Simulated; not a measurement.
**BGeHF (quartet): inputs that go wrong at a displaced geometry (v1)**

2 inputs are run for BGeHF (quartet) as typed; the log has to tell whether the result can be used and what must change.

Program: an electronic-structure code, Gaussian basis. Level of theory: the settings change from run to run. These are calculated values, not measurements.

20 further runs of the same task are left out: 11 that didn't finish, 9 set aside as unsound or not needed. Runs told in other sessions of the task aren't counted.

## Step 1: The geometry

The geometry is a PBE0/def2-TZVP stationary point (not a proven minimum) with its atoms shifted at random (size 0.040 Å). No spin-orbit coupling is included. The filled d shell of Ge may be among the frozen orbitals whatever the setting's name suggests.

4 atoms, charge 0, spin multiplicity 4.

Atoms are counted from 1 here; the program's logs count them from 0.

Bond lengths: B1–Ge2 1.905 Å, Ge2–F3 1.757 Å, Ge2–H4 1.533 Å. Angles: B1–Ge2–F3 125.4°, B1–Ge2–H4 135.6°, F3–Ge2–H4 98.9°.

## Step 2: Attempt 1

Contents of in.yaml:

```yaml
crystal:
  periodic: [false, false, false]
  atoms:
    - {symbol: B, position_ang: [-0.007528, -0.811867, 1.739910]}
    - {symbol: Ge, position_ang: [-0.008361, 0.213376, 0.134752]}
    - {symbol: F, position_ang: [0.039603, -0.444355, -1.494038]}
    - {symbol: H, position_ang: [-0.063174, 1.705977, -0.212494]}
basis:
  gaussian: {orbitals: cc-pVDZ}
magnetization: {spin_polarized: false, initial_magnetization: 3}
hamiltonian: {pseudopotentials: {relativity: none}}
correlation: {method: mp2, electrons: outside_noble_gas}
accuracy: high
nroots: 3
output: {forces: true}
```

Run with:

```
$ dft run in.yaml --threads 1 --pin off --events-out ev --progress --plain --max-ram 2393MiB
```

Standard output:

```text
Error: YAML parse error: error: line 14 column 1: unknown field `nroots`, expected one of crystal, accuracy, basis, kpoints, hamiltonian, magnetization, projection, total_charge, correlation, batch, efield, external_charges, scf, relax, neb, saddle, md, ramp, phonons, dielectric, real_time, elastic, magnetic_configurations, gw, evaluate, workflow, output, checkpoint, execution
  --> <input>:14:1
   |
12 | correlation: {method: mp2, electrons: outside_noble_gas}
13 | accuracy: high
14 | nroots: 3
   | ^ unknown field `nroots`, expected one of crystal, accuracy, basis, kpoints, hamiltonian, magnetization, projection, total_charge, correlation, batch, efield, external_charges, scf, relax, neb, saddle, md, ramp, phonons, dielectric, real_time, elastic, magnetic_configurations, gw, evaluate, workflow, output, checkpoint, execution
15 | output: {forces: true}
   |
```

Wall time 0.03 s (1 thread of Intel Xeon Platinum 8259CL at 2.50GHz, shared host).

What is wrong: The run was refused. The input holds a key that the program doesn't read here. To mend it, remove it or spell it as the reference does.

## Step 3: Attempt 2

Contents of in.yaml:

```yaml
crystal:
  periodic: [false, false, false]
  atoms:
    - {symbol: B, position_ang: [-0.007528, -0.811867, 1.739910]}
    - {symbol: Ge, position_ang: [-0.008361, 0.213376, 0.134752]}
    - {symbol: F, position_ang: [0.039603, -0.444355, -1.494038]}
    - {symbol: H, position_ang: [-0.063174, 1.705977, -0.212494]}
basis:
  gaussian: {orbitals: STO-3G, point_charges: [{charge: -1.00, position_ang: [2.850, 0.324, -0.797]}]}
magnetization: {spin_polarized: false, initial_magnetization: 3}
correlation: {method: fic_mrcisd_q, electrons: valence, active_space: {window: {electrons: 5, orbitals: 5}, states: [{multiplicity: 4, weights: [1, 1]}], root: 2}}
```

Launched as before.

Standard output:

```text
Error: the active space averages no state 2, counted from zero
```

Run time: 0.03 s. Hardware: 1 thread of Intel Xeon Platinum 8259CL at 2.50GHz, shared host.

What is wrong: The run was refused. The root asked for lies beyond the states averaged. To mend it, average more states or name a lower root.

## Step 4: How the runs ended

| attempt | level | ended | cause | time |
| --- | --- | --- | --- | --- |
| 1 | MP2 on ROHF/cc-pVDZ | refused | the input holds a key that the program doesn't read here | 0.03 s |
| 2 | MRCISD+Q(5,5)/STO-3G | refused | the root asked for lies beyond the states averaged | 0.03 s |

2 refused.
